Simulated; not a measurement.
# Na2Te: the cost of one run

Method: DFT PBEsol, scalar-relativistic, plane waves, PAW.

The COD entry's cell or inner coordinates are ideal or old and differ from later refinements, so a difference from it is no clean test against experiment.

6 further runs of the same task are left out: 6 set aside as unsound or not needed.

**1. The starting structure**

It takes space group Fm-3m (No. 225, cubic). Conventional cell: a = 7.249 Å, b = 7.249 Å, c = 7.249 Å, α = 90.00°, β = 90.00°, γ = 90.00°. Na (site symmetry -43m) is surrounded by 4 Te at 3.14 Å. Te (site symmetry m-3m) has 8 Na at 3.14 Å as nearest neighbours.

Structure file:

```
CELL_PARAMETERS angstrom
0.00000 3.62426 3.62426
3.62426 0.00000 3.62426
3.62426 3.62426 0.00000
ATOMIC_POSITIONS crystal
Na 0.25000 0.25000 0.25000
Na 0.75000 0.75000 0.75000
Te 0.00000 0.00000 0.00000
```

It is the result of an earlier relaxation at this level (volume 31.74 Å³/atom; gap on the mesh: 2.02 eV).

**2. Setting up the map**

The energy is mapped over a normal mode and a strain (zone-centre modes of the cell shown) (x along [1 0 0], y along [0 1 0], z along [0 0 1] of the conventional cell).

- amplitude of mode 4 (136 cm⁻¹), largest displacement in the unstrained cell: 11 values from −0.265 to 0.265 Å
- strain +e along z and -e/2 along x and y: 7 values from −7.00 to 7.00 %

Nothing else is relaxed (the pattern is fixed in fractional coordinates). Energies count from the relaxed high-symmetry cell. Points are written as (first, second).

The modes come from a phonon run on the reference cell, made beforehand.

Displacement patterns for an amplitude of 1 (Å):

```csv
atom,x1,y1,z1
Na1,1.000,0.000,0.000
Na2,1.000,0.000,0.000
Te3,-0.360,0.000,0.000
```

**3. Grid point (−0.053 Å, 2.33 %)**

File input.yaml:

```yaml
crystal:
  lattice:
    - [0.0, 3.5820371122, 3.70870499]
    - [3.5820371122, 0.0, 3.70870499]
    - [3.5820371122, 3.5820371122, 0.0]
  atoms:
    - { symbol: Na, position: [0.257311838, 0.242688162, 0.242688162] }
    - { symbol: Na, position: [0.757311838, 0.742688162, 0.742688162] }
    - { symbol: Te, position: [-0.0026347566, 0.0026347566, 0.0026347566] }
basis:
  ecutwfc: 340.0
kpoints:
  mp_grid: { grid: [8, 8, 8] }
hamiltonian:
  xc: pbesol
scf:
  occupations: { method: gaussian, width: 0.05 }
output:
  forces: true
  stress: true
  eigenvalues: true
```

Launch:

```bash
$ dft run input.yaml --threads 1 --pin off --max-ram 2048MiB --backend cpu --events-out ev --progress --plain --runs-dir out
```

Q: Estimate wall time and peak memory on 1 thread of Intel Xeon Platinum 8375C at 2.90GHz (Ice Lake), shared host.

About 8.6 s, with a peak of 0.51 GiB.
